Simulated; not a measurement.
# CaNi3: candidate structures, part 2 of 4

2 trial structures of CaNi3 are relaxed, then compared.

DFT PBE, scalar-relativistic, plane waves, PAW. The steps go on from the part before.

**4. Variant: xc r2scan**

input.yaml reads:

```yaml
crystal:
  lattice:
    - [4.9250938711, 0.0, 0.0]
    - [0.0, 4.9250938711, 0.0]
    - [0.0, 0.0, 4.9250938711]
  atoms:
    - { symbol: Ca, position: [0.0, 0.0, 0.0] }
    - { symbol: Ca, position: [0.5, 0.5, 0.5] }
    - { symbol: Ni, position: [0.0, 0.5, 0.25], spin: 0.43 }
    - { symbol: Ni, position: [0.0, 0.5, 0.75], spin: 0.43 }
    - { symbol: Ni, position: [0.25, 0.0, 0.5], spin: 0.43 }
    - { symbol: Ni, position: [0.75, 0.0, 0.5], spin: 0.43 }
    - { symbol: Ni, position: [0.5, 0.75, 0.0], spin: 0.43 }
    - { symbol: Ni, position: [0.5, 0.25, 0.0], spin: 0.43 }
basis:
  ecutwfc: 420
kpoints:
  mp_grid: { grid: [8, 8, 8] }
hamiltonian:
  xc: r2scan
scf:
  occupations: { method: gaussian, width: 0.1 }
output:
  forces: true
  eigenvalues: true
  stress: true
magnetization:
  spin_polarized: true
```

Started as:

```sh
> dft run input.yaml --threads 1 --pin off --max-ram 2560MiB --backend cpu --events-out ev --progress --plain --runs-dir out
```

The log of the run:

```text
Warning: basis.ecutwfc = 420 eV is below the records' recommended 500 eV, and the density's cutoff is lower with it unless basis.ecutrho_ratio is high enough to keep the records' density cutoff: compare with a run at a higher cutoff
Warning: RAYON_NUM_THREADS=1 ignored (pool sized by the plan → 1); use --threads N
Engine: dft, x86_64-unknown-linux-gnu
Pseudopotentials: kind: paw
Pseudopotential: Ca, paw, valence charge 10, recommended cutoff 500 eV (meta_gga), Ca.paw
Pseudopotential: Ni, paw, valence charge 18, recommended cutoff 500 eV (meta_gga), Ni.paw
Functional definition: r2SCAN
  parameter k0 = 0.174
  parameter k1 = 0.065
  parameter a1 = 4.9479
  exchange = r2scan_x(k0 = k0, k1 = k1, a1 = a1)
  correlation = r2scan_c
Crystal: 8 atoms, lattice volume = 119.466 Å³
Basis set: ecut = 420 eV, 2325 PW (Γ), exchange–correlation on 144×144×144 points (64 copies of the dense FFT grid, shifted against one another)
Bands: 79, of which v1, the nominal top of the filled ones, is band 64 counted from 1 (63 counted from 0)
Symmetry: 48 space group operations
Space group: Pm-3n (ITA 223), of the structure as read, at distance tolerance 4.9e-5 Å
Magnetic group: BNS 223.104 (UNI 1606), of the structure as read, at distance tolerance 4.9e-5 Å
k-points: 35 of 512
Non-local potential: Ca, projectors of the file, l = 0: 3, l = 1: 2, l = 2: 2
Non-local potential: Ni, projectors of the file, l = 0: 3, l = 1: 2, l = 2: 3, l = 3: 1
PAW form: soft (Blöchl's): semilocal exchange-correlation on the pseudo side does not see the compensation charge
PAW frozen core: Ca, regenerated for the run's functional (the file was generated under x = pbe(κ = 0.804, μ = 0.2195149727645171), c = pbe(β = 0.06672455060314922))
PAW frozen core: Ni, regenerated for the run's functional (the file was generated under x = pbe(κ = 0.804, μ = 0.2195149727645171), c = pbe(β = 0.06672455060314922))
PAW one-centre angular grid: Ca, 302 points (default); XC on 160 Gauss nodes
PAW one-centre angular grid: Ni, 590 points (default); XC on 160 Gauss nodes
Initial density: superposition of atomic densities (chi_scale 0.1, normalization cell, long waves kept (reshape's long-wave potential 0.00 eV rms))
Starting moments: Σ|m| = 2.58 μB on 6 of 8 sites
Initial wavefunctions: pseudopotential atomic-orbital guess
Functional: x = r2scan, c = r2scan; τ floored in thin density (d = 2e-4 eV/Å³)
SCF iter   1: F=—  HF=-38708.179487 eV  |F-HF|=—  |Δ(HF+E_count)|=         —  Δρ=7.88e-2 (↑3.05e-2 ↓7.88e-2)  dr2=1.19e1  dr2_τ=6.51e-2  dr2_m=7.46e-1  M=3.483 μB ∫|m|=3.833 μB  β_m=0.86  ethr=3.10e-3  ⟨swp⟩=6.4  Hψ=21617  notcnv=0  defer=54
Mixer restart at iter 1: flushing history
preconditioner: auto → Kerker (q_TF=auto, 2.760 Å⁻¹)  [metal: Δε(μ)=0.008 eV  Ē_g=8.066 eV  σ=0.100 eV  W_gap=0.05  n_scr=32 (ndim 8)  ℏωp=29.6 eV  f_vac=0.000  D(μ)=17.08/eV (n_scr^D=250)]
spin=Collinear: Kerker preconditioning applied to the charge; magnetization (m = ρ↑ − ρ↓) channel mixes plain (no charge-response kernel on spin).
SCF iter   2: F=—  HF=-38704.720470 eV  |F-HF|=—  |Δ(HF+E_count)|=    3.46e0  Δρ=2.55e-2 (↑2.55e-2 ↓1.76e-2)  dr2=1.05e0  dr2_τ=1.65e-2  dr2_m=8.08e-2  M=3.404 μB ∫|m|=4.066 μB  β_m=1.00  ethr=3.10e-3  ⟨swp⟩=2.7  Hψ=9258  notcnv=0  defer=406  κ⁻¹=1.0e0(r=1)
SCF iter   3: F=—  HF=-38706.861101 eV  |F-HF|=—  |Δ(HF+E_count)|=    2.14e0  Δρ=1.81e-2 (↑1.81e-2 ↓1.53e-2)  dr2=6.27e-1  dr2_τ=4.60e-3  dr2_m=2.74e-2  M=3.416 μB ∫|m|=4.305 μB  β_m=1.00  ethr=8.18e-4  ⟨swp⟩=2.5  Hψ=9002  notcnv=0  defer=444  κ⁻¹=9.0e-3(r=2)
SCF iter   4: F=—  HF=-38710.273352 eV  |F-HF|=—  |Δ(HF+E_count)|=    3.41e0  Δρ=1.65e-2 (↑1.22e-2 ↓1.65e-2)  dr2=5.91e-1  dr2_τ=1.91e-3  dr2_m=7.78e-3  M=3.279 μB ∫|m|=4.599 μB  β_m=1.00  ethr=4.90e-4  ⟨swp⟩=2.5  Hψ=10547  notcnv=0  defer=444  κ⁻¹=1.1e-3(r=3)
SCF iter   5: F=—  HF=-38711.346333 eV  |F-HF|=—  |Δ(HF+E_count)|=    1.07e0  Δρ=9.80e-3 (↑9.80e-3 ↓9.43e-3)  dr2=3.14e-1  dr2_τ=1.11e-3  dr2_m=1.07e-3  M=3.192 μB ∫|m|=4.674 μB  β_m=1.00  ethr=4.62e-4  ⟨swp⟩=2.1  Hψ=8498  notcnv=0  defer=454  κ⁻¹=6.3e-4(r=4)
SCF iter   6: F=—  HF=-38711.599243 eV  |F-HF|=—  |Δ(HF+E_count)|=   2.53e-1  Δρ=6.35e-3 (↑6.35e-3 ↓6.16e-3)  dr2=1.45e-1  dr2_τ=4.51e-4  dr2_m=6.48e-4  M=3.166 μB ∫|m|=4.710 μB  β_m=1.00  ethr=2.45e-4  ⟨swp⟩=1.8  Hψ=7080  notcnv=0  defer=467  κ⁻¹=3.2e-4(r=5)
SCF iter   7: F=—  HF=-38711.756712 eV  |F-HF|=—  |Δ(HF+E_count)|=         —  Δρ=4.40e-3 (↑1.88e-3 ↓4.40e-3)  dr2=1.87e-2  dr2_τ=1.18e-4  dr2_m=2.79e-3  M=3.201 μB ∫|m|=4.847 μB  β_m=1.00  ethr=1.13e-4  ⟨swp⟩=2.0  Hψ=8365  notcnv=0  defer=480
Mixer restart at iter 7: flushing history
SCF iter   8: F=—  HF=-38711.756731 eV  |F-HF|=—  |Δ(HF+E_count)|=   1.92e-5  Δρ=2.59e-3 (↑1.75e-3 ↓2.59e-3)  dr2=1.02e-2  dr2_τ=7.10e-5  dr2_m=2.51e-4  M=3.215 μB ∫|m|=4.877 μB  β_m=1.00  ethr=1.46e-5  ⟨swp⟩=1.1  Hψ=6354  notcnv=0  defer=468  κ⁻¹=1.0e0(r=1)
SCF iter   9: F=—  HF=-38711.758389 eV  |F-HF|=—  |Δ(HF+E_count)|=   1.66e-3  Δρ=8.70e-4 (↑7.54e-4 ↓8.70e-4)  dr2=1.69e-3  dr2_τ=1.33e-5  dr2_m=7.85e-6  M=3.238 μB ∫|m|=4.923 μB  β_m=1.00  ethr=7.96e-6  ⟨swp⟩=2.0  Hψ=8626  notcnv=0  defer=468  κ⁻¹=8.9e-2(r=2)
SCF iter  10: F=—  HF=-38711.759197 eV  |F-HF|=—  |Δ(HF+E_count)|=   8.09e-4  Δρ=3.69e-4 (↑3.10e-4 ↓3.69e-4)  dr2=1.77e-4  dr2_τ=2.80e-6  dr2_m=3.72e-6  M=3.252 μB ∫|m|=4.947 μB  β_m=1.00  ethr=1.32e-6  ⟨swp⟩=2.0  Hψ=9845  notcnv=0  defer=471  κ⁻¹=5.2e-3(r=3)
SCF iter  11: F=—  HF=-38711.759719 eV  |F-HF|=—  |Δ(HF+E_count)|=   5.22e-4  Δρ=1.75e-4 (↑1.75e-4 ↓1.74e-4)  dr2=7.38e-5  dr2_τ=8.96e-7  dr2_m=3.17e-6  M=3.250 μB ∫|m|=4.942 μB  β_m=1.00  ethr=1.38e-7  ⟨swp⟩=2.0  Hψ=9165  notcnv=0  defer=469  κ⁻¹=6.2e-4(r=4)
SCF iter  12: F=—  HF=-38711.760110 eV  |F-HF|=—  |Δ(HF+E_count)|=   3.91e-4  Δρ=2.36e-4 (↑1.24e-4 ↓2.36e-4)  dr2=1.28e-4  dr2_τ=1.55e-7  dr2_m=4.18e-6  M=3.253 μB ∫|m|=4.951 μB  β_m=1.00  ethr=5.77e-8  ⟨swp⟩=2.0  Hψ=10039  notcnv=0  defer=468  κ⁻¹=3.1e-5(r=5)
SCF iter  13: F=—  HF=-38711.760105 eV  |F-HF|=—  |Δ(HF+E_count)|=   4.99e-6  Δρ=2.15e-4 (↑1.10e-4 ↓2.15e-4)  dr2=1.08e-4  dr2_τ=1.36e-7  dr2_m=3.81e-6  M=3.253 μB ∫|m|=4.950 μB  β_m=1.00  ethr=5.77e-8  ⟨swp⟩=1.0  Hψ=5530  notcnv=0  defer=468  κ⁻¹=6.0e-6(r=6)
SCF iter  14: F=—  HF=-38711.760073 eV  |F-HF|=—  |Δ(HF+E_count)|=   3.18e-5  Δρ=7.94e-5 (↑3.16e-5 ↓7.94e-5)  dr2=6.13e-6  dr2_τ=2.59e-8  dr2_m=9.05e-7  M=3.252 μB ∫|m|=4.953 μB  β_m=1.00  ethr=5.77e-8  ⟨swp⟩=2.0  Hψ=7783  notcnv=0  defer=468  κ⁻¹=4.8e-7(r=7)
SCF iter  15: F=—  HF=-38711.760079 eV  |F-HF|=—  |Δ(HF+E_count)|=   5.43e-6  Δρ=3.73e-5 (↑3.73e-5 ↓2.35e-5)  dr2=2.10e-6  dr2_τ=2.67e-9  dr2_m=7.00e-8  M=3.253 μB ∫|m|=4.953 μB  β_m=1.00  ethr=4.79e-9  ⟨swp⟩=1.5  Hψ=5891  notcnv=0  defer=468  κ⁻¹=3.5e-7(r=8)
SCF iter  16: F=—  HF=-38711.760081 eV  |F-HF|=—  |Δ(HF+E_count)|=   2.53e-6  Δρ=2.77e-5 (↑1.47e-5 ↓2.77e-5)  dr2=1.25e-6  dr2_τ=3.02e-9  dr2_m=6.08e-8  M=3.254 μB ∫|m|=4.952 μB  β_m=1.00  ethr=1.64e-9  ⟨swp⟩=2.5  Hψ=8378  notcnv=0  defer=468  κ⁻¹=4.6e-7(r=8)
SCF iter  17: F=—  HF=-38711.760082 eV  |F-HF|=—  |Δ(HF+E_count)|=   1.02e-6  Δρ=1.05e-5 (↑3.66e-6 ↓1.05e-5)  dr2=1.46e-7  dr2_τ=1.15e-9  dr2_m=1.90e-8  M=3.254 μB ∫|m|=4.953 μB  β_m=1.00  ethr=9.74e-10  ⟨swp⟩=2.1  Hψ=7492  notcnv=0  defer=468  κ⁻¹=1.0e-6(r=8)
SCF iter  18: F=—  HF=-38711.760082 eV  |F-HF|=—  |Δ(HF+E_count)|=   2.49e-7  Δρ=6.33e-6 (↑3.36e-6 ↓6.33e-6)  dr2=5.84e-8  dr2_τ=3.78e-10  dr2_m=3.69e-9  M=3.254 μB ∫|m|=4.953 μB  β_m=1.00  ethr=1.14e-10  ⟨swp⟩=2.0  Hψ=8934  notcnv=0  defer=468  κ⁻¹=3.8e-6(r=8)
SCF iter  19: F=—  HF=-38711.760082 eV  |F-HF|=—  |Δ(HF+E_count)|=   1.37e-8  Δρ=7.56e-6 (↑4.49e-6 ↓7.56e-6)  dr2=1.15e-7  dr2_τ=1.80e-10  dr2_m=3.42e-9  M=3.254 μB ∫|m|=4.953 μB  β_m=1.00  ethr=4.56e-11  ⟨swp⟩=2.0  Hψ=7790  notcnv=0  defer=468  κ⁻¹=2.2e-6(r=8)
SCF iter  20: F=-38711.760082 eV  HF=-38711.760082 eV  |F-HF|=4.14e-9  |Δ(HF+E_count)|=   4.71e-9  Δρ=8.85e-7 (↑6.58e-7 ↓8.85e-7)  dr2=7.83e-10  dr2_τ=1.62e-11  dr2_m=2.13e-10  M=3.254 μB ∫|m|=4.953 μB  ethr=4.56e-11  ⟨swp⟩=8.0  Hψ=23322  notcnv=0
SCF 1 converged in 20 iterations: F = -38711.760082 eV  dr2 = 7.83e-10
this state was not tested for a lower state beside it, because the mixer in use, unlike msr1, does not test its closes by its own steps (another_mixer; see scf.mixing.algorithm and scf.lower_state_search)
SCF converged after 20 iterations
Magnetization: 3.2541 μB (65.6270 up, 62.3730 down)
Absolute magnetization: 4.9560 μB (∫|ρ↑−ρ↓|, with the PAW one-centre terms)
Spin contamination: 0.3822 ħ² per cell (⟨S²⟩ above its minimum at these occupations)
Per-site moments (μB) at R_I (Å): [(-0.07588751014549616, 1.1356996087951787), (-0.07588751014549582, 1.1356996087951787), (0.6762172858482173, 1.015800610914375), (0.6762172858482179, 1.015800610914375), (0.6762172858482184, 1.015800610914375), (0.6762172858482185, 1.015800610914375), (0.6762172858482184, 1.015800610914375), (0.6762172858482183, 1.015800610914375)]
Free energy (F): -38711.760082 eV
Harris-Foulkes:  -38711.760082 eV  (|F-HF|=4.14e-9)
Internal energy: -38711.729965 eV  (E = F + TS)
E sigma→0 (E₀):  -38711.745024 eV
Entropy (-TS):   -0.030117 eV (-3.765 meV/atom)
Fermi energy:    12.958561 eV
--- Per-component energies (eV) ---
  E_band       = -2507.429878
  E_kinetic    = 2259.266660
  E_local      = -25655.556606  (includes V_loc(G=0)·N_el)
  E_nonlocal   = 3997.981429
  E_hartree    = 10714.903353
  E_xc         = -738.208832
  E_vxc        = -1077.810293  (∫ρ·V_xc dr)
  E_paw        = -11620.637381  (= ΣΔE_a)
  E_vpaw       = -3535.661659  (= ΣTr[D̂ρ^β])
  E_aug_tail   = 0.002878  (compensation charges beyond the density's cutoff)
  E_vtau       = 74.543397  (kinetic-family band-sum trace: ∫τ·v_τ [+ j·A + Jᵃ·Aᵃ] dr)
  E_ewald      = -17667.239724
  E_core_change = -2.241742  (= ΣΔE_core)
  E_smearing   = -0.030117  (= −TS)
  E_closure    = 0.000000  (closes the sum)
  Σ components = -38711.760082   (vs F -38711.760082, Δ=0.00e0)
--- Forces (eV/Å), atoms counted from 1 ---
  atom   1  Ca     0.00000000     0.00000000    -0.00000000
  atom   2  Ca     0.00000000    -0.00000000     0.00000000
  atom   3  Ni    -0.00000000     0.00000000    -0.00000000
  atom   4  Ni     0.00000000     0.00000000     0.00000000
  atom   5  Ni    -0.00000000     0.00000000     0.00000000
  atom   6  Ni     0.00000000    -0.00000000     0.00000000
  atom   7  Ni    -0.00000000     0.00000000     0.00000000
  atom   8  Ni     0.00000000     0.00000000     0.00000000
  max |Σ_I F_I| component: 1.85e-17 eV/Å
--- Stress (GPa, compression-positive) ---
       -1.920634       0.000000       0.000000
        0.000000      -1.920634       0.000000
        0.000000       0.000000      -1.920634
  P = ⅓ Tr σ = -1.9206 GPa (-19.206 kbar)
--- Band table (eV; the first three rows and the last of 70) ---
  k-point 0 ↑: bands = ["-93.9952", "-93.9932", "-93.9932", "-93.9809", "-93.9809", "-93.9809", "-53.0056", "-53.0056", "-53.0056", "-52.9902", "-52.9902", "-52.9902", "-52.9877", "-52.9877", "-52.9877", "-52.9834", "-52.9834", "-52.9834", "-52.8157", "-52.8157", "-52.8093", "-52.6820", "-52.6820", "-52.6820", "-27.9189", "-27.9106", "-8.2506", "-8.2506", "-8.2506", "-8.2012", "-8.2012", "-8.2012", "6.1081", "9.1377", "9.1377", "10.0264", "10.1059", "10.1059", "10.1059", "10.1182", "10.2758", "10.2758", "10.2758", "10.6082", "10.7693", "10.7693", "10.7693", "10.8098", "10.8098", "11.2351", "11.2351", "11.2351", "11.2879", "11.2879", "11.6276", "11.6276", "11.6276", "12.0100", "12.0100", "12.0100", "12.0322", "12.0322", "12.0322", "12.2181", "12.2181", "14.1879", "14.1879", "14.1879", "16.2908", "16.2908", "16.2908", "16.3552", "16.3552", "17.3206", "18.2669", "18.2669", "18.2669", "20.4338", "20.4338"]
  k-point 1 ↑: bands = ["-93.9950", "-93.9933", "-93.9929", "-93.9814", "-93.9809", "-93.9809", "-53.0054", "-53.0054", "-53.0050", "-52.9908", "-52.9908", "-52.9908", "-52.9876", "-52.9871", "-52.9871", "-52.9837", "-52.9837", "-52.9836", "-52.8156", "-52.8134", "-52.8068", "-52.6870", "-52.6820", "-52.6820", "-27.9185", "-27.9108", "-8.2511", "-8.2484", "-8.2484", "-8.2056", "-8.2027", "-8.2027", "6.2251", "9.0739", "9.2129", "10.0439", "10.0833", "10.0993", "10.0993", "10.1271", "10.2474", "10.2474", "10.2751", "10.5986", "10.6288", "10.7800", "10.7882", "10.7882", "10.9177", "11.1769", "11.2731", "11.2785", "11.2798", "11.2798", "11.5925", "11.6100", "11.6100", "11.9915", "11.9915", "12.0159", "12.0300", "12.0300", "12.0342", "12.1276", "12.2919", "14.1258", "14.1461", "14.1461", "16.0443", "16.2291", "16.2291", "16.3636", "16.4764", "17.6598", "18.1882", "18.3953", "18.3953", "20.6946", "20.6946"]
  k-point 2 ↑: bands = ["-93.9947", "-93.9935", "-93.9917", "-93.9828", "-93.9809", "-93.9809", "-53.0049", "-53.0049", "-53.0034", "-52.9925", "-52.9915", "-52.9915", "-52.9871", "-52.9864", "-52.9864", "-52.9842", "-52.9842", "-52.9841", "-52.8151", "-52.8125", "-52.7940", "-52.7013", "-52.6820", "-52.6820", "-27.9174", "-27.9115", "-8.2515", "-8.2423", "-8.2423", "-8.2169", "-8.2073", "-8.2073", "6.5658", "8.8554", "9.4057", "10.0198", "10.0562", "10.0562", "10.1115", "10.1519", "10.2212", "10.2212", "10.2699", "10.3370", "10.4551", "10.8330", "10.8330", "10.9063", "11.0251", "11.0884", "11.2404", "11.2545", "11.3660", "11.3660", "11.5173", "11.5678", "11.5678", "11.8612", "11.9406", "11.9406", "12.0288", "12.0393", "12.0453", "12.0453", "12.4759", "14.0107", "14.0348", "14.0348", "15.6389", "16.1028", "16.1028", "16.5713", "16.8164", "17.9658", "18.2203", "18.7734", "18.7734", "19.5359", "21.3793"]
  k-point 34 ↓: bands = ["-92.8580", "-92.8580", "-92.8580", "-92.8580", "-92.8580", "-92.8580", "-51.8262", "-51.8262", "-51.8262", "-51.8262", "-51.8262", "-51.8262", "-51.8120", "-51.8120", "-51.8008", "-51.8008", "-51.8008", "-51.8008", "-51.8008", "-51.8008", "-51.7972", "-51.7972", "-51.7972", "-51.7972", "-27.9891", "-27.9891", "-8.3178", "-8.3178", "-8.3178", "-8.3178", "-8.3178", "-8.3178", "9.6352", "9.6352", "9.6352", "9.6352", "9.6352", "9.6352", "10.9164", "10.9164", "11.3398", "11.3398", "11.3398", "11.3398", "11.4493", "11.4493", "11.4493", "11.4493", "11.4493", "11.4493", "11.8141", "11.8141", "11.8141", "11.8141", "11.8141", "11.8141", "12.3815", "12.3815", "12.3815", "12.3815", "12.3815", "12.3815", "13.6094", "13.6094", "13.6094", "13.6094", "13.6094", "13.6094", "14.1864", "14.1864", "18.1717", "18.1717", "18.1717", "18.1717", "19.4248", "19.4248", "19.4248", "19.4248", "19.4248"]
```

It took 2.1 min on 1 thread of Intel Xeon Platinum 8488C (Sapphire Rapids), shared host; peak memory 0.94 GiB.

| run | ending | energy change | pressure (GPa) | gap (eV) | abs. moment (μB) | force (eV/Å) | cycles | time |
| --- | --- | --- | --- | --- | --- | --- | --- | --- |
| step 3 | converged | - | 0.0 | 0.00 | 2.93 | 0.00 | - | 4.1 min |
| variant | converged | not comparable | -1.9 | 0.00 | 4.96 | 0.00 | 20 | 2.1 min |

A change of functional puts the total energy on another scale; the pressure goes from 0.0 to -1.9 GPa and the absolute moment goes from 2.93 to 4.96 μB. The cutoff is under what these potentials recommend, as the log warns, so basis error is mixed in.

**5. Candidate B: Cu3Au (L1_2) type (Pm-3m, No. 221)**

Symmetry: Pm-3m, No. 221, cubic system. Conventional cell: a = 3.839 Å, b = 3.839 Å, c = 3.839 Å, α = 90.00°, β = 90.00°, γ = 90.00°. Ca (site symmetry m-3m) is surrounded by 12 Ni at 2.71 Å. Ni (site symmetry 4/mmm) has 4 Ca at 2.71 Å and 8 Ni at 2.71 Å as nearest neighbours.

```
Ca Ni
1.0
     3.83932    0.00000    0.00000
     0.00000    3.83932    0.00000
     0.00000    0.00000    3.83932
Ca Ni
1 3
Cartesian
  0.0000 0.0000 0.0000
  0.0000 1.9197 1.9197
  1.9197 0.0000 1.9197
  1.9197 1.9197 0.0000
```

(Part 2 of 4 ends here.)
